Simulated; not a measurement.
# ZrB: what a guessed cell relaxes into

Where does this trial cell of ZrB go when cell and atoms are let free?

Method: DFT PBE, scalar-relativistic, plane waves, PAW.

### 1 The system as given

It takes space group Cmmm (No. 65, orthorhombic). Conventional cell: a = 3.671 Å, b = 3.815 Å, c = 3.110 Å, α = 90.00°, β = 90.00°, γ = 90.00°. Zr (site symmetry mmm) is surrounded by 2 B at 1.55 Å. B (site symmetry mmm) has 2 Zr at 1.55 Å as nearest neighbours.

As a file:

```
Zr B
1.0
     1.83551   -1.90766    0.00000
     1.83551    1.90766    0.00000
     0.00000    0.00000    3.10984
Zr B
1 1
Direct
  0.50000 0.50000 0.50000
  0.50000 0.50000 0.00000
```

The cell is invented: random cell by space group and Wyckoff sites (Cmmm, No. 65). Lengths come from tabulated atomic sizes and are only a guess.

### 2 Probe: one point on a coarse mesh

input.yaml

```yaml
crystal:
  lattice:
    - [1.83551253, -1.90766123, 0.0]
    - [1.83551253, 1.90766123, 0.0]
    - [0.0, 0.0, 3.10983737]
  atoms:
    - { symbol: Zr, position: [0.5, 0.5, 0.5] }
    - { symbol: B, position: [0.5, 0.5, 0.0] }
basis:
  ecutwfc: 420
kpoints:
  mp_grid: { grid: [6, 6, 6] }
hamiltonian:
  xc: pbe
scf:
  occupations: { method: gaussian, width: 0.1 }
  lower_state_search: "off"
output:
  forces: true
  stress: true
  eigenvalues: true
```

On the command line:

```bash
> dft run input.yaml --threads 1 --pin off --max-ram 2560MiB --backend cpu --events-out ev --progress --plain --runs-dir out
```

Standard output (excerpt; [...] marks lines left out):

```text
Warning: RAYON_NUM_THREADS=1 ignored (pool sized by the plan → 1); use --threads N
[...]
Pseudopotentials: kind: paw
Pseudopotential: Zr, paw, valence charge 12, recommended cutoff 420 eV (normal), Zr.paw
Pseudopotential: B, paw, valence charge 3, recommended cutoff 420 eV (normal), B.paw
Functional definition: PBE
[...]
Crystal: 2 atoms, lattice volume = 21.778 Å³
Basis set: ecut = 420 eV, 423 PW (Γ), exchange–correlation on 36×36×48 points (8 copies of the dense FFT grid, shifted against one another)
Bands: 12, of which v1, the nominal top of the filled ones, is band 8 counted from 1 (7 counted from 0)
Symmetry: 8 space group operations
Space group: Cmmm (ITA 65), of the structure as read, at distance tolerance 2.8e-5 Å
[...]
SCF converged after 7 iterations
Free energy (F): -4326.787444 eV
[...]
E sigma→0 (E₀):  -4326.785963 eV
Entropy (-TS):   -0.002961 eV (-1.480 meV/atom)
Fermi energy:    17.909733 eV
[...]
--- Forces (eV/Å), atoms counted from 1 ---
  atom   1  Zr     0.00000000     0.00000000     0.00000000
  atom   2  B      0.00000000     0.00000000     0.00000000
[...]
--- Stress (GPa, compression-positive) ---
       48.243604       0.000000       0.000000
        0.000000      51.533034       0.000000
        0.000000       0.000000     394.833380
  P = ⅓ Tr σ = 164.8700 GPa (1648.700 kbar)
--- Band table (eV; the first three rows and the last of 52) ---
  k-point 0: bands = ["-30.4861", "-10.8635", "-7.0602", "-6.9865", "9.0410", "14.1229", "15.6683", "22.1962", "22.3383", "22.4006", "22.5278", "25.6615"]
[...]
```

Wall time 0.59 s (1 thread of AMD EPYC 9R45 (Zen 5), shared host); peak memory 0.34 GiB.

Read-out: pressure 164.9 GPa, largest force 0.00 eV/Å, gap on this mesh none (metal). A cheap, loose relaxation comes first.

(Part 1 of 3 ends here.)
